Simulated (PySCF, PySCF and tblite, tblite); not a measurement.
# C5H8OS: a path driven as rotation about a bond, and NMR exchange

Aim: the barrier and rate of rotation about a bond in C5H8OS (`CS/C(C)=C/C=O`), and what it does to NMR lines.

Programs: PySCF 2.14.0 with density-fitted response routines of our own, and tblite 0.8.0. All values are computed, except where a source is named. Atoms count from 0 throughout.

## Step 1: The starting structure

15 atoms, charge 0, multiplicity 1; geometry from: force field or distance geometry start.

Bonds of the start (Å): C0–H7 1.09, C0–H8 1.10, C0–H9 1.08, C0–S1 1.83, C2–C3 1.51, C2–C4 1.34, C3–H10 1.09, C3–H11 1.10, C3–H12 1.11, C4–C5 1.47, C4–H13 1.10, C5–H14 1.11, C5–O6 1.22, S1–C2 1.76.

## Step 2: GFN2-xTB relaxation, start minimum

The job: settings as JSON, then the geometry in Å.

```
{"job": {"xc": "GFN2-xTB", "basis": "xTB", "kind": "relax"}, "charge": 0, "multiplicity": 1}
C      2.421000     0.435600    -0.258300
S      1.032400     0.783900    -1.393800
C     -0.293900     0.220100    -0.391100
C     -0.927000     1.271200     0.488800
C     -0.686200    -1.060100    -0.518200
C     -1.800100    -1.703800     0.201600
O     -2.046800    -2.889100     0.044400
H      2.469000    -0.624000    -0.019900
H      2.304600     1.003300     0.671100
H      3.346100     0.733500    -0.730300
H     -1.288000     2.109300    -0.099300
H     -0.195700     1.634600     1.221000
H     -1.783400     0.896200     1.081200
H     -0.172800    -1.733200    -1.213500
H     -2.383700    -1.069500     0.894400
```

Launch:

```sh
$ OMP_NUM_THREADS=1 python ens_run.py task.json out
```

The driver reads the study from task.json and runs its stages one after another.

The program printed:

```text
step      E/eV     max force
  0    -599.57920    1.331
  1    -599.62990    1.250
  2    -599.65088    0.384
  3    -599.65790    0.192
  4    -599.66444    0.172
  5    -599.66687    0.150
  6    -599.66835    0.090
  7    -599.66927    0.082
  8    -599.67023    0.080
  9    -599.67077    0.065
 10    -599.67108    0.048
 11    -599.67130    0.045
 12    -599.67153    0.045
 13    -599.67174    0.047
 14    -599.67195    0.040
 15    -599.67213    0.040
 16    -599.67229    0.039
 17    -599.67241    0.029
 18    -599.67250    0.027
 19    -599.67259    0.026
 20    -599.67267    0.023
 21    -599.67274    0.025
 22    -599.67281    0.039
 23    -599.67292    0.050
 24    -599.67308    0.057
 25    -599.67329    0.050
 26    -599.67348    0.039
 27    -599.67364    0.035
 28    -599.67379    0.041
 29    -599.67395    0.045
 30    -599.67411    0.037
 31    -599.67424    0.025
 32    -599.67434    0.028
 33    -599.67444    0.030
 34    -599.67455    0.040
 35    -599.67466    0.041
 36    -599.67479    0.037
 37    -599.67494    0.033
 38    -599.67518    0.045
 39    -599.67552    0.057
 40    -599.67594    0.056
 41    -599.67643    0.059
 42    -599.67697    0.072
 43    -599.67756    0.060
 44    -599.67808    0.060
 45    -599.67852    0.058
 46    -599.67895    0.059
 47    -599.67943    0.066
 48    -599.67996    0.069
 49    -599.68051    0.071
 50    -599.68113    0.076
 51    -599.68205    0.085
 52    -599.68356    0.109
 53    -599.68584    0.132
 54    -599.68361    0.463
 55    -599.69119    0.206
 56    -599.69425    0.169
 57    -599.70770    0.312
 58    -599.71450    0.254
 59    -599.73267    0.373
 60    -599.72068    0.799
 61    -599.75057    0.539
 62    -599.75633    0.262
 63    -599.76991    0.217
 64    -599.77715    0.470
 65    -599.78762    0.204
 66    -599.79707    0.168
 67    -599.80512    0.241
 68    -599.80803    0.216
 69    -599.81255    0.127
 70    -599.81752    0.123
 71    -599.82021    0.134
 72    -599.82324    0.236
 73    -599.82711    0.292
 74    -599.83088    0.185
 75    -599.83284    0.109
 76    -599.83385    0.089
 77    -599.83534    0.096
 78    -599.83678    0.090
 79    -599.83904    0.129
 80    -599.84166    0.142
 81    -599.84530    0.159
 82    -599.84862    0.217
 83    -599.85507    0.237
 84    -599.86183    0.215
 85    -599.87004    0.239
 86    -599.87474    0.294
 87    -599.87940    0.393
 88    -599.88697    0.279
 89    -599.89137    0.130
 90    -599.89612    0.182
 91    -599.89821    0.178
 92    -599.90167    0.181
 93    -599.90745    0.221
 94    -599.91150    0.282
 95    -599.91424    0.283
 96    -599.91793    0.149
 97    -599.92097    0.122
 98    -599.92335    0.123
 99    -599.92480    0.094
100    -599.92592    0.086
101    -599.92697    0.096
102    -599.92790    0.097
103    -599.92854    0.120
104    -599.92931    0.099
105    -599.93022    0.083
106    -599.93120    0.108
107    -599.93225    0.097
108    -599.93315    0.071
109    -599.93377    0.059
110    -599.93425    0.062
111    -599.93482    0.065
112    -599.93562    0.072
113    -599.93656    0.073
114    -599.93737    0.057
115    -599.93788    0.044
116    -599.93817    0.037
117    -599.93833    0.037
118    -599.93842    0.025
119    -599.93852    0.025
120    -599.93863    0.029
121    -599.93876    0.028
122    -599.93888    0.030
123    -599.93901    0.034
124    -599.93920    0.037
125    -599.93945    0.051
126    -599.93968    0.045
127    -599.93983    0.024
128    -599.93992    0.024
129    -599.94000    0.027
130    -599.94008    0.025
131    -599.94016    0.018
132    -599.94022    0.022
133    -599.94029    0.025
134    -599.94040    0.038
135    -599.94053    0.036
136    -599.94066    0.030
137    -599.94076    0.028
138    -599.94087    0.025
139    -599.94104    0.034
140    -599.94124    0.033
141    -599.94141    0.024
142    -599.94150    0.019
143    -599.94155    0.015
144    -599.94159    0.016
145    -599.94164    0.018
146    -599.94168    0.012
147    -599.94171    0.010
148    -599.94172    0.010
149    -599.94175    0.011
150    -599.94177    0.011
151    -599.94178    0.010
152    -599.94179    0.010
153    -599.94181    0.011
154    -599.94183    0.009
155    -599.94185    0.010
156    -599.94187    0.010
157    -599.94189    0.010
158    -599.94192    0.016
159    -599.94197    0.023
160    -599.94206    0.030
161    -599.94221    0.045
162    -599.94244    0.060
163    -599.94278    0.066
164    -599.94335    0.079
165    -599.94390    0.120
166    -599.94246    0.201
167    -599.94541    0.061
168    -599.94597    0.094
169    -599.94705    0.119
170    -599.94756    0.095
171    -599.94855    0.108
172    -599.94909    0.068
173    -599.95010    0.093
174    -599.95096    0.123
175    -599.95207    0.079
176    -599.95258    0.134
177    -599.95347    0.108
178    -599.95518    0.097
179    -599.95655    0.065
180    -599.95372    0.340
181    -599.95801    0.108
182    -599.95883    0.061
183    -599.95904    0.229
184    -599.96018    0.046
185    -599.96062    0.050
186    -599.96133    0.114
187    -599.96175    0.039
188    -599.96204    0.030
189    -599.96246    0.045
190    -599.96260    0.032
191    -599.96279    0.036
192    -599.96299    0.038
193    -599.96314    0.041
194    -599.96326    0.028
195    -599.96334    0.034
196    -599.96339    0.025
197    -599.96345    0.020
198    -599.96349    0.012
199    -599.96352    0.009
200    -599.96353    0.006
201    -599.96354    0.005
202    -599.96354    0.004
203    -599.96355    0.003
204    -599.96355    0.003
205    -599.96355    0.003
```

Gain 0.384 eV; displacement 0.94 Å root mean square.

## Step 3: Relaxed scan, rotation

The job: settings as JSON, then the geometry in Å.

```
{"job": {"xc": "GFN2-xTB", "basis": "xTB", "coordinate": [["t", [3, 2, 1, 0], 0.5], ["t", [4, 2, 1, 0], 0.5]], "kind": "drive"}, "charge": 0, "multiplicity": 1}
C      2.508704     0.077627    -0.501371
S      1.272702     1.342104    -0.101439
C     -0.228074     0.471697     0.100459
C     -1.357146     1.395023     0.438337
C     -0.343351    -0.863555    -0.033107
C     -1.577139    -1.598176     0.129736
O     -1.672291    -2.799079     0.006690
H      2.238583    -0.422033    -1.426686
H      2.592271    -0.628546     0.319130
H      3.445544     0.611504    -0.627881
H     -2.137937     1.337671    -0.318190
H     -0.997884     2.420534     0.489332
H     -1.792254     1.130930     1.400717
H      0.508968    -1.478872    -0.278752
H     -2.465110    -0.988839     0.381112
```

The program printed:

```text
point  coordinate     E/eV
  0    -75.300     -599.94449
  1    -60.600     -599.89458
  2    -45.800     -599.81494
  3    -30.600     -599.74614
  4    -15.400     -599.68716
  5     -0.000     -599.65824
  6     15.400     -599.68041
  7     30.500     -599.73063
  8     45.400     -599.78743
  9     60.300     -599.83370
 10     75.100     -599.85711
 11     90.000     -599.86443
```

The highest point is number 5, 6.6 kcal/mol above the first.

## Step 4: Nudged elastic band, leg 1

The job, as its differences from that of step 3:

```diff
@@ -1,2 +1,2 @@
-{"job": {"xc": "GFN2-xTB", "basis": "xTB", "coordinate": [["t", [3, 2, 1, 0], 0.5], ["t", [4, 2, 1, 0], 0.5]], "kind": "drive"}, "charge": 0, "multiplicity": 1}
+{"job": {"xc": "GFN2-xTB", "basis": "xTB", "kind": "neb"}, "charge": 0, "multiplicity": 1}
 C      2.508704     0.077627    -0.501371
```

The program printed:

```text
image   E - E0 / eV
  0       0.0000
  1       0.0820
  2       0.2096
  3       0.3042
  4       0.2302
  5       0.1351
  6       0.0982
```

The highest point is number 3, 7.0 kcal/mol above the first.

## Step 5: Saddle search, leg 1

The job: settings as JSON, then the geometry in Å.

```
{"job": {"xc": "GFN2-xTB", "basis": "xTB", "kind": "saddle"}, "charge": 0, "multiplicity": 1}
C      2.257408     0.482740    -0.767084
S      1.577688     0.672095     0.912965
C     -0.109576     0.162740     0.544498
C     -1.005493     1.265874     0.101963
C     -0.415751    -1.132161     0.666152
C     -1.714567    -1.724253     0.362847
O     -1.939543    -2.908190     0.386567
H      1.667660     1.066448    -1.466608
H      2.257218    -0.567729    -1.042215
H      3.271969     0.864086    -0.728462
H     -0.990728     1.343004    -0.986375
H     -0.652253     2.210691     0.509533
H     -2.033087     1.101915     0.415889
H      0.338696    -1.832394     0.999451
H     -2.509643    -1.004866     0.090879
```

The program printed:

```text
step      E/eV     max force
  0    -599.65936   0.0209
  1    -599.66226   0.1224
  2    -599.66074   0.0352
  3    -599.66229   0.0272
  4    -599.66366   0.0776
  5    -599.66296   0.0100
  6    -599.66394   0.0151
  7    -599.66476   0.0292
  8    -599.66555   0.0341
  9    -599.66619   0.0482
 10    -599.66678   0.0575
 11    -599.66747   0.0291
 12    -599.66824   0.0539
 13    -599.66901   0.0662
 14    -599.66980   0.0651
 15    -599.67052   0.1033
 16    -599.67160   0.0379
 17    -599.67200   0.0685
 18    -599.67243   0.0388
 19    -599.67266   0.0476
 20    -599.67286   0.0195
 21    -599.67299   0.0270
 22    -599.67302   0.0014
lowest wavenumbers (cm-1): -68.3 67.1 96.3 127.6 143.9 187.7
```

Point group C1; 1 imaginary mode, 68i cm⁻¹, carried by C0, C3, S1, H7. Steps downhill from it reached both ends.

## Step 6: Shieldings, start: PBE0/pcSseg-1

The job: settings as JSON, then the geometry in Å.

```
{"job": {"kind": "nmr", "xc": "PBE0", "basis": "pcSseg-1", "pop": false}, "charge": 0, "multiplicity": 1}
C      2.508704     0.077627    -0.501371
S      1.272702     1.342104    -0.101439
C     -0.228074     0.471697     0.100459
C     -1.357146     1.395023     0.438337
C     -0.343351    -0.863555    -0.033107
C     -1.577139    -1.598176     0.129736
O     -1.672291    -2.799079     0.006690
H      2.238583    -0.422033    -1.426686
H      2.592271    -0.628546     0.319130
H      3.445544     0.611504    -0.627881
H     -2.137937     1.337671    -0.318190
H     -0.997884     2.420534     0.489332
H     -1.792254     1.130930     1.400717
H      0.508968    -1.478872    -0.278752
H     -2.465110    -0.988839     0.381112
```

The program printed:

```text
coarse grid: 13104 points
cycle   1  E = -668.0365535338  dE =  9.561e-01  |g| = 8.018e-01  |ddm| = 3.587e+00
cycle   2  E = -667.4907432049  dE =  5.458e-01  |g| = 1.768e+00  |ddm| = 3.412e+00
cycle   3  E = -668.1687456136  dE = -6.780e-01  |g| = 1.646e-01  |ddm| = 2.841e+00
cycle   4  E = -668.1740717393  dE = -5.326e-03  |g| = 9.075e-02  |ddm| = 2.592e-01
cycle   5  E = -668.1760591425  dE = -1.987e-03  |g| = 2.634e-02  |ddm| = 1.146e-01
cycle   6  E = -668.1762181006  dE = -1.590e-04  |g| = 7.422e-03  |ddm| = 3.049e-02
cycle   7  E = -668.1762296223  dE = -1.152e-05  |g| = 2.953e-03  |ddm| = 9.086e-03
cycle   8  E = -668.1762312814  dE = -1.659e-06  |g| = 1.131e-03  |ddm| = 3.868e-03
final grid: 121976 points
cycle   9  E = -668.2320507964  dE = -3.591e-05  |g| = 1.343e-02  |ddm| = 4.716e-02
cycle  10  E = -668.2319592875  dE =  9.151e-05  |g| = 2.513e-02  |ddm| = 3.341e-02
cycle  11  E = -668.2320871993  dE = -1.279e-04  |g| = 3.390e-03  |ddm| = 2.552e-02
cycle  12  E = -668.2320896294  dE = -2.430e-06  |g| = 3.131e-04  |ddm| = 3.152e-03
cycle  13  E = -668.2320896520  dE = -2.261e-08  |g| = 1.517e-04  |ddm| = 7.213e-04
cycle  14  E = -668.2320896578  dE = -5.826e-09  |g| = 5.465e-05  |ddm| = 2.496e-04
cycle  15  E = -668.2320896586  dE = -7.217e-10  |g| = 1.715e-05  |ddm| = 6.264e-05
converged SCF energy = -668.2320896586

GIAO shielding tensors (ppm)
atom      isotropic    diamagn.    paramagn.     s11        s22        s33       span
  0 C      166.613     253.211     -86.598    158.124    158.292    183.424     25.301
  1 S      441.815    1058.093    -616.278    308.874    376.697    639.874    331.000
  2 C       14.367     263.967    -249.600    -90.436    -12.666    146.202    236.638
  3 C      166.155     246.260     -80.105    153.259    158.712    186.493     33.234
  4 C       61.347     255.636    -194.288    -21.199     61.215    144.025    165.225
  5 C       -0.702     247.014    -247.716    -89.250    -11.951     99.095    188.344
  6 O     -328.974     396.363    -725.338   -978.048   -382.535    373.660   1351.708
  7 H       29.362      31.470      -2.108     24.820     26.896     36.368     11.548
  8 H       29.361      31.475      -2.114     24.822     26.898     36.363     11.541
  9 H       29.544      28.643       0.900     24.624     26.816     37.191     12.567
 10 H       28.885      28.834       0.050     24.691     26.750     35.213     10.522
 11 H       29.904      29.374       0.530     24.909     30.619     34.185      9.275
 12 H       28.880      28.844       0.035     24.677     26.756     35.206     10.529
 13 H       26.187      35.483      -9.297     22.971     23.585     32.004      9.033
 14 H       21.548      29.287      -7.739     18.711     21.160     24.772      6.061
```

It took 18 s on 1 thread of Arm Neoverse V1, shared host; peak memory 0.76 GiB.

In short: HOMO -6.77 eV, LUMO -1.59 eV; dipole 3.66 D.

## Step 7: Shieldings, saddle of leg 1: PBE0/pcSseg-1

The job: settings as JSON, then the geometry in Å.

```
{"job": {"kind": "nmr", "xc": "PBE0", "basis": "pcSseg-1", "pop": false}, "charge": 0, "multiplicity": 1}
C      2.246308     0.486282    -0.837612
S      1.585522     0.661870     0.850965
C     -0.110839     0.157912     0.507702
C     -0.992237     1.267981     0.068395
C     -0.422102    -1.127739     0.694639
C     -1.726837    -1.740764     0.472374
O     -1.952895    -2.914540     0.626239
H      1.757744     1.190343    -1.504503
H      2.098696    -0.534531    -1.176809
H      3.305248     0.711178    -0.771460
H     -0.553485     1.774547    -0.791093
H     -1.059715     2.001567     0.872352
H     -1.990863     0.930314    -0.191585
H      0.342949    -1.811212     1.039419
H     -2.527494    -1.053207     0.140976
```

The program printed:

```text
coarse grid: 13104 points
cycle   1  E = -668.0370026346  dE =  9.088e-01  |g| = 7.832e-01  |ddm| = 3.571e+00
cycle   2  E = -667.5771854774  dE =  4.598e-01  |g| = 1.680e+00  |ddm| = 3.089e+00
cycle   3  E = -668.1615339507  dE = -5.843e-01  |g| = 1.502e-01  |ddm| = 2.537e+00
cycle   4  E = -668.1663442133  dE = -4.810e-03  |g| = 7.130e-02  |ddm| = 2.470e-01
cycle   5  E = -668.1675210244  dE = -1.177e-03  |g| = 2.407e-02  |ddm| = 1.042e-01
cycle   6  E = -668.1676430442  dE = -1.220e-04  |g| = 8.188e-03  |ddm| = 2.614e-02
cycle   7  E = -668.1676582321  dE = -1.519e-05  |g| = 2.522e-03  |ddm| = 9.804e-03
cycle   8  E = -668.1676595692  dE = -1.337e-06  |g| = 7.770e-04  |ddm| = 3.400e-03
final grid: 121976 points
cycle   9  E = -668.2221445766  dE = -1.404e-05  |g| = 1.309e-02  |ddm| = 2.961e-02
cycle  10  E = -668.2220519530  dE =  9.262e-05  |g| = 2.507e-02  |ddm| = 3.450e-02
cycle  11  E = -668.2221789551  dE = -1.270e-04  |g| = 3.007e-03  |ddm| = 2.587e-02
cycle  12  E = -668.2221808815  dE = -1.926e-06  |g| = 2.606e-04  |ddm| = 2.840e-03
cycle  13  E = -668.2221808984  dE = -1.681e-08  |g| = 1.039e-04  |ddm| = 4.293e-04
cycle  14  E = -668.2221809009  dE = -2.546e-09  |g| = 3.699e-05  |ddm| = 1.493e-04
cycle  15  E = -668.2221809012  dE = -3.207e-10  |g| = 1.441e-05  |ddm| = 5.414e-05
converged SCF energy = -668.2221809012

GIAO shielding tensors (ppm)
atom      isotropic    diamagn.    paramagn.     s11        s22        s33       span
  0 C      160.164     250.640     -90.476    137.739    156.494    186.259     48.520
  1 S      439.637    1057.721    -618.084    236.492    378.729    703.691    467.199
  2 C       12.369     263.483    -251.114   -101.849     -4.440    143.396    245.246
  3 C      164.845     247.286     -82.442    147.867    163.492    183.175     35.308
  4 C       40.469     252.162    -211.693    -51.347     55.311    117.442    168.788
  5 C       -4.537     249.768    -254.305    -94.031    -17.442     97.862    191.894
  6 O     -370.715     395.604    -766.319  -1058.577   -427.963    374.396   1432.973
  7 H       29.079      30.655      -1.576     23.907     28.061     35.270     11.362
  8 H       29.551      30.998      -1.447     24.725     27.889     36.038     11.313
  9 H       29.441      28.801       0.640     25.102     26.214     37.006     11.904
 10 H       29.367      30.166      -0.799     24.891     29.630     33.578      8.687
 11 H       29.444      28.532       0.912     25.310     27.747     35.276      9.965
 12 H       28.528      30.342      -1.814     23.487     27.038     35.058     11.571
 13 H       24.955      32.447      -7.491     21.123     22.762     30.980      9.857
 14 H       21.481      29.534      -8.053     19.190     20.954     24.299      5.109
```

Wall time 24 s (1 thread of Arm Neoverse V1, shared host); peak memory 0.83 GiB.

Key values: HOMO -6.87 eV, LUMO -2.01 eV; dipole 3.79 D.

Orbitals, density, ELF and potential are computed afterwards from the orbital file.

Frontier orbitals at PBE0/pcSseg-1, with the share of their density that lies nearest to each atom:

```tsv
orbital	energy (eV)	lies on
HOMO	-6.87	S1 74 %
LUMO	-2.01	C2 27 %; O6 21 %; C5 20 %
```

ELF in a plane through or near 6 of the atoms.

Values, 10 rows by 14 columns:
```
0.00 0.00 0.00 0.00 0.00 0.00 0.00 0.00 0.00 0.00 0.00 0.00 0.00 0.00
0.00 0.00 0.00 0.00 0.00 0.00 0.00 0.00 0.00 0.00 0.00 0.00 0.00 0.00
0.00 0.00 0.00 0.00 0.00 0.11 0.78 0.18 0.51 0.33 0.00 0.00 0.00 0.00
0.00 0.00 0.00 0.00 0.01 0.10 0.99 0.35 1.00 0.81 0.01 0.00 0.00 0.00
0.00 0.00 0.01 0.28 0.86 0.10 0.10 0.68 0.14 0.24 0.99 0.49 0.00 0.00
0.00 0.00 0.61 0.77 0.32 0.48 0.13 0.82 0.46 0.59 0.85 0.04 0.00 0.00
0.00 0.00 0.86 0.94 0.76 0.92 0.02 0.51 0.57 0.49 0.76 0.86 0.31 0.00
0.00 0.00 0.01 0.04 0.25 0.50 0.00 0.16 0.08 0.29 0.90 0.76 0.11 0.00
0.00 0.00 0.00 0.00 0.00 0.00 0.00 0.00 0.00 0.02 0.18 0.05 0.00 0.00
0.00 0.00 0.00 0.00 0.00 0.00 0.00 0.00 0.00 0.00 0.00 0.00 0.00 0.00
```
The map spans 11.9 Å across and 9.6 Å up, centred on the molecule. Atoms in the plane (x, y in Å): C0 (-2.4, -0.6), C5 (2.4, -0.8), O6 (3.1, -1.7), H10 (-0.5, 1.9), H12 (1.3, 1.8), H14 (2.7, 0.2).

log10 of the density (e/Å³) in the same plane.

Ten even steps from ' ' (-4.0) to '@' (1.8):
```
                                                        
                                                        
                      ....::::::....                    
                    ..::----------::::..                
                  ..--====++++++====--::..              
                ..::--++**********++==--::..            
          ..::::::--==++**########**++----::..          
        ..::----======++****####****++====--::..        
      ..::--==++++++====++******++==++++++==--::..      
      ::--==++******++++++******++++**##**++==::..      
    ..::==++**##%%##**++++++********####**++==--::      
    ..--==++**##@@##**++==++******####@@##**++==--..    
    ..::==++******##**++====++********##%%##**++==::    
      ::--====++++**++==----==++++++**##@@%%##++==::    
      ..::::----======--::----======++**####**==--..    
          ..::::::--::::..::--------==++++++==--::      
                ....        ........::--------::        
                                      ........          
                                                        
                                                        
```
The map spans 11.9 Å across and 9.6 Å up, centred on the molecule. Atoms in the plane (x, y in Å): C0 (-2.4, -0.6), C5 (2.4, -0.8), O6 (3.1, -1.7), H10 (-0.5, 1.9), H12 (1.3, 1.8), H14 (2.7, 0.2).

On the surface of density 0.002 e/bohr³ the electrostatic potential runs from -1.68 V near O6 to 1.23 V near H10.

[end of part 1 of 2]
